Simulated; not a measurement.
# TaMo4: from a guess to a relaxed structure, part 3 of 3

The task: take a trial cell of TaMo4 to zero force and stress.

DFT PBE, scalar-relativistic, plane waves, PAW.

### 6 Changing settings: mp_grid.shift [0.5, 0.5, 0.5]

Contents of input.yaml:

```yaml
crystal:
  lattice:
    - [4.6283452114, 0.0, 0.0]
    - [0.0, 4.6283452114, 0.0]
    - [0.0, 0.0, 4.6283452114]
  atoms:
    - { symbol: Ta, position: [0.0, 0.0, 0.0] }
    - { symbol: Mo, position: [0.3093759566, 0.3093759566, 0.3093759566] }
    - { symbol: Mo, position: [0.6906240434, 0.6906240434, 0.3093759566] }
    - { symbol: Mo, position: [0.3093759566, 0.6906240434, 0.6906240434] }
    - { symbol: Mo, position: [0.6906240434, 0.3093759566, 0.6906240434] }
basis:
  ecutwfc: 420
kpoints:
  mp_grid: { grid: [8, 8, 8], shift: [0.5, 0.5, 0.5] }
hamiltonian:
  xc: pbe
scf:
  occupations: { method: gaussian, width: 0.1 }
output:
  forces: true
  eigenvalues: true
  stress: true
```

On the command line:

```console
> dft run input.yaml --threads 1 --pin off --max-ram 2560MiB --backend cpu --events-out ev --progress --plain --runs-dir out
```

The program printed (excerpt; [...] marks lines left out):

```text
Warning: RAYON_NUM_THREADS=1 ignored (pool sized by the plan → 1); use --threads N
[...]
Pseudopotentials: kind: paw
Pseudopotential: Ta, paw, valence charge 13, recommended cutoff 420 eV (normal), Ta.paw
Pseudopotential: Mo, paw, valence charge 14, recommended cutoff 420 eV (normal), Mo.paw
Functional definition: PBE
[...]
Crystal: 5 atoms, lattice volume = 99.146 Å³
[...]
  atom   2  Mo    -0.00454823    -0.00454823    -0.00454823
  atom   3  Mo     0.00454823     0.00454823    -0.00454823
  atom   4  Mo    -0.00454823     0.00454823     0.00454823
  atom   5  Mo     0.00454823    -0.00454823     0.00454823
[...]
--- Stress (GPa, compression-positive) ---
       -0.079687       0.000000      -0.000000
        0.000000      -0.079687      -0.000000
       -0.000000       0.000000      -0.079687
  P = ⅓ Tr σ = -0.0797 GPa (-0.797 kbar)
--- Band table (eV; the first three rows and the last of 20) ---
[...]
```

Run time: 5.9 s. Hardware: 1 thread of Intel Xeon at 2.70GHz, shared host; peak memory 0.37 GiB.

```tsv
run	ending	energy change	pressure (GPa)	gap (eV)	force (eV/Å)	cycles	time
step 5	converged	0	0.0	0.00	0.01	-	65 s
variant	converged	+0.5 meV/atom	-0.1	0.00	0.01	6	5.9 s
```

Changing the k-point mesh leaves the energy as it was (+0.5 meV/atom).

### 7 What came out

What follows sums up all 3 parts. Changes of volume or cell count from the first structure of part 1.

```
                              quantity                                                                      value
symmetry at the end (tolerance 0.05 Å)                                                space group P-43m (No. 215)
                     conventional cell  a = 4.628 Å, b = 4.628 Å, c = 4.628 Å, α = 90.00°, β = 90.00°, γ = 90.00°
                                volume                                                              19.83 Å³/atom
              energy over the elements                                                              +1.51 eV/atom
                       gap on the mesh                                                               none (metal)
```

The space group P-43m (No. 215) is kept, and the volume per atom grows by 2.4 % from the first guess. The formation energy is positive, so the separate elements lie lower. No finished test with a distortion of lower symmetry is shown, so the end may be a saddle point. Spin-orbit coupling is left out for Ta. Where forces pass 15 eV/Å atoms stand far too close, the PAW spheres overlap strongly and those numbers are rough. Other magnetic orders were not searched.
